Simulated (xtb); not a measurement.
**C3H8Si (SMILES CC[Si]C): GFN2-xTB**

What is the energy change on altering one bond length of C3H8Si at GFN2-xTB? 

The calculation is run with xtb 6.7.1.

4 further runs of the same task are left out: 4 set aside as unsound or not needed.

## 1. The system as given

C3H8Si has 12 atoms, charge 0, and is taken as a singlet. SMILES: `CC[Si]C`. The shape is that of a PBE0-D4/def2-TZVP optimisation. This is one conformer, not always the lowest.

Bond lengths: C1–C2 1.522 Å, C2–Si3 1.902 Å, Si3–C4 1.896 Å, C1–H5 1.092 Å, C1–H6 1.094 Å, C1–H7 1.094 Å, C2–H8 1.108 Å, C2–H9 1.096 Å, C4–H10 1.097 Å, C4–H11 1.098 Å, C4–H12 1.091 Å. Some angles: C1–C2–Si3 122.4°, C2–Si3–C4 100.2°, C1–C2–H8 110.1°, C1–C2–H9 111.2°, Si3–C2–H8 99.7°, Si3–C2–H9 108.0°, C2–C1–H5 111.8°, C2–C1–H6 111.9°, C2–C1–H7 111.3°, Si3–C4–H10 111.3°.

## 2. Energy and forces at GFN2-xTB

xtb.inp

```
$chrg 0
$spin 0
$end
```

in.coord

```
$coord angs
    -0.8312000     1.1285000     0.1367000  C
    -0.4202000     0.0798000     1.1608000  C
     1.0629000    -1.0807000     0.8917000  Si
     1.1521000    -1.0806000    -1.0027000  C
    -1.0213000     0.6858000    -0.8432000  H
    -1.7399000     1.6577000     0.4379000  H
    -0.0494000     1.8815000     0.0042000  H
    -1.2260000    -0.6715000     1.2807000  H
    -0.3314000     0.5178000     2.1616000  H
     0.1804000    -1.3289000    -1.4474000  H
     1.4001000    -0.0712000    -1.3577000  H
     1.9011000    -1.7734000    -1.3887000  H
$end
```

Launch:

```
$ xtb in.coord --grad --json --input xtb.inp > run.log 2> xtb.err
```

The log of the run:

```text
* xtb version 6.7.1
[...]
          :  # basis functions                  30          :
[...]
          :  # electrons                        24          :
[...]
          :  Hamiltonian                  GFN2-xTB          :
[...]
          :  net charge                          0          :
          :  unpaired electrons                  0          :
[...]
   *** convergence criteria satisfied after 13 iterations ***
[...]
         ::                     SUMMARY                     ::
         :::::::::::::::::::::::::::::::::::::::::::::::::::::
         :: total energy             -12.151900433674 Eh    ::
         :: gradient norm              0.028247455442 Eh/a0 ::
         :: HOMO-LUMO gap              2.384502883783 eV    ::
         ::.................................................::
         :: SCC energy               -12.319087162112 Eh    ::
         :: -> isotropic ES            0.006659974106 Eh    ::
         :: -> anisotropic ES         -0.001043413315 Eh    ::
         :: -> anisotropic XC         -0.000293544077 Eh    ::
         :: -> dispersion             -0.006684271725 Eh    ::
         :: repulsion energy           0.167186728438 Eh    ::
         :: add. restraining           0.000000000000 Eh    ::
         :: total charge               0.000000000000 e     ::
         :::::::::::::::::::::::::::::::::::::::::::::::::::::
[...]
        12        2.0000           -0.3163550              -8.6085 (HOMO)
        13                         -0.2287262              -6.2240 (LUMO)
[...]
     #   Z          covCN         q      C6AA      α(0)
     1   6 C        3.750    -0.081    22.119     6.707
     2   6 C        3.695    -0.145    23.497     6.934
     3  14 Si       1.753     0.332   187.622    29.112
     4   6 C        3.647    -0.194    24.694     7.141
     5   1 H        0.924     0.023     2.683     2.562
     6   1 H        0.924     0.013     2.836     2.634
     7   1 H        0.924     0.013     2.841     2.636
     8   1 H        0.923    -0.004     3.128     2.766
     9   1 H        0.924    -0.004     3.129     2.766
    10   1 H        0.924     0.021     2.719     2.579
    11   1 H        0.923     0.022     2.709     2.574
    12   1 H        0.924     0.004     2.994     2.706
[...]
     #   Z sym  total        # sym  WBO       # sym  WBO       # sym  WBO
 ---------------------------------------------------------------------------
     1   6 C    3.997 --     2 C    1.021     7 H    0.989     5 H    0.987
                             6 H    0.986
     2   6 C    3.955 --     1 C    1.021     9 H    0.986     8 H    0.973
                             3 Si   0.938
     3  14 Si   1.999 --     4 C    0.980     2 C    0.938
     4   6 C    3.967 --    12 H    0.996     3 Si   0.980    11 H    0.978
                            10 H    0.977
     5   1 H    0.999 --     1 C    0.987
     6   1 H    1.000 --     1 C    0.986
     7   1 H    1.000 --     1 C    0.989
     8   1 H    1.000 --     2 C    0.973
     9   1 H    1.000 --     2 C    0.986
    10   1 H    1.000 --     4 C    0.977
[...]
molecular dipole:
                 x           y           z       tot (Debye)
 q only:        0.489      -0.427       0.412
   full:       -0.168       0.096      -0.266       0.837
molecular quadrupole (traceless):
[...]
          | TOTAL ENERGY              -12.151900433674 Eh   |
          | GRADIENT NORM               0.028247455442 Eh/α |
          | HOMO-LUMO GAP               2.384502883783 eV   |
           -------------------------------------------------
[...]
```

Standard error:

```text
normal termination of xtb
```

Wall time 0.03 s (1 thread of Intel Xeon 6975P-C (Granite Rapids), shared host).

## 3. The distorted shape

.CHRG

```
0
```

.UHF

```
0
```

struc.xyz

```xyz
12

C     -0.55859500     0.96974300     0.04634200
C     -0.14759500    -0.07895700     1.07044200
Si     1.33550500    -1.23945700     0.80134200
C      1.42470500    -1.23935700    -1.09305800
H     -0.74869500     0.52704300    -0.93355800
H     -1.73990000     1.65770000     0.43790000
H      0.22320500     1.72274300    -0.08615800
H     -0.95339500    -0.83025700     1.19034200
H     -0.05879500     0.35904300     2.07124200
H      0.45300500    -1.48765700    -1.53775800
H      1.67270500    -0.22995700    -1.44805800
H      2.17370500    -1.93215700    -1.47905800
```

Launch:

```
$ xtb struc.xyz --grad --json --gfn 2 | tee out.txt
```

The log of the run, shortened:

```text
* xtb version 6.7.1
[...]
          :  # basis functions                  30          :
[...]
          :  # electrons                        24          :
[...]
          :  Hamiltonian                  GFN2-xTB          :
[...]
          :  net charge                          0          :
          :  unpaired electrons                  0          :
[...]
   *** convergence criteria satisfied after 14 iterations ***
[...]
         ::                     SUMMARY                     ::
         :::::::::::::::::::::::::::::::::::::::::::::::::::::
         :: total energy             -12.118425240582 Eh    ::
         :: gradient norm              0.096746149915 Eh/a0 ::
         :: HOMO-LUMO gap              2.397142269274 eV    ::
         ::.................................................::
         :: SCC energy               -12.270214323867 Eh    ::
         :: -> isotropic ES            0.006529664377 Eh    ::
         :: -> anisotropic ES         -0.000080125949 Eh    ::
         :: -> anisotropic XC          0.001173188351 Eh    ::
         :: -> dispersion             -0.007063862369 Eh    ::
         :: repulsion energy           0.151789083284 Eh    ::
         :: add. restraining           0.000000000000 Eh    ::
         :: total charge              -0.000000000000 e     ::
         :::::::::::::::::::::::::::::::::::::::::::::::::::::
[...]
        12        2.0000           -0.3217775              -8.7560 (HOMO)
        13                         -0.2336842              -6.3589 (LUMO)
[...]
molecular dipole:
                 x           y           z       tot (Debye)
 q only:        0.703      -0.599       0.372
   full:        0.040      -0.071      -0.292       0.771
molecular quadrupole (traceless):
[...]
          | TOTAL ENERGY              -12.118425240582 Eh   |
          | GRADIENT NORM               0.096746149915 Eh/α |
          | HOMO-LUMO GAP               2.397142269274 eV   |
           -------------------------------------------------
[...]
```

Standard error:

```text
normal termination of xtb
```

Run time: 0.03 s. Hardware: 1 thread of Intel Xeon 6975P-C (Granite Rapids), shared host.

## 4. Results

Level: GFN2-xTB.

| quantity | value |
| --- | --- |
| first shape: total energy | -12.15190 Eh |
| first shape: dipole moment | 0.84 D |
| first shape: HOMO energy | -8.61 eV |
| first shape: LUMO energy | -6.22 eV |
| first shape: HOMO–LUMO gap | 2.38 eV |
| first shape: dispersion energy | -17.55 kJ/mol |
| first shape: largest force on an atom | 0.875 eV/Å |
| first shape: mean polarisability (D4 model) | 71.1 bohr³ |
| distorted shape: total energy | -12.11843 Eh |
| distorted shape: dipole moment | 0.77 D |
| distorted shape: HOMO energy | -8.76 eV |
| distorted shape: LUMO energy | -6.36 eV |
| distorted shape: HOMO–LUMO gap | 2.40 eV |
| distorted shape: dispersion energy | -18.55 kJ/mol |
| distorted shape: largest force on an atom | 3.896 eV/Å |
| distorted shape: mean polarisability (D4 model) | 74.4 bohr³ |
| energy change with the C1–H6 bond stretched from 1.094 to 1.422 Å | 0.911 eV |

What this shows: With the C1–H6 bond stretched from 1.094 to 1.422 Å the energy rises by 0.91 eV (21.0 kcal/mol). The first shape isn't relaxed at this level, so the change isn't measured from a minimum. The largest force (first shape) is 0.87 eV/Å: the shape isn't a stationary point for this species at this level. Mulliken charges (distorted shape) run from -0.19 on C4 to +0.34 on Si3.
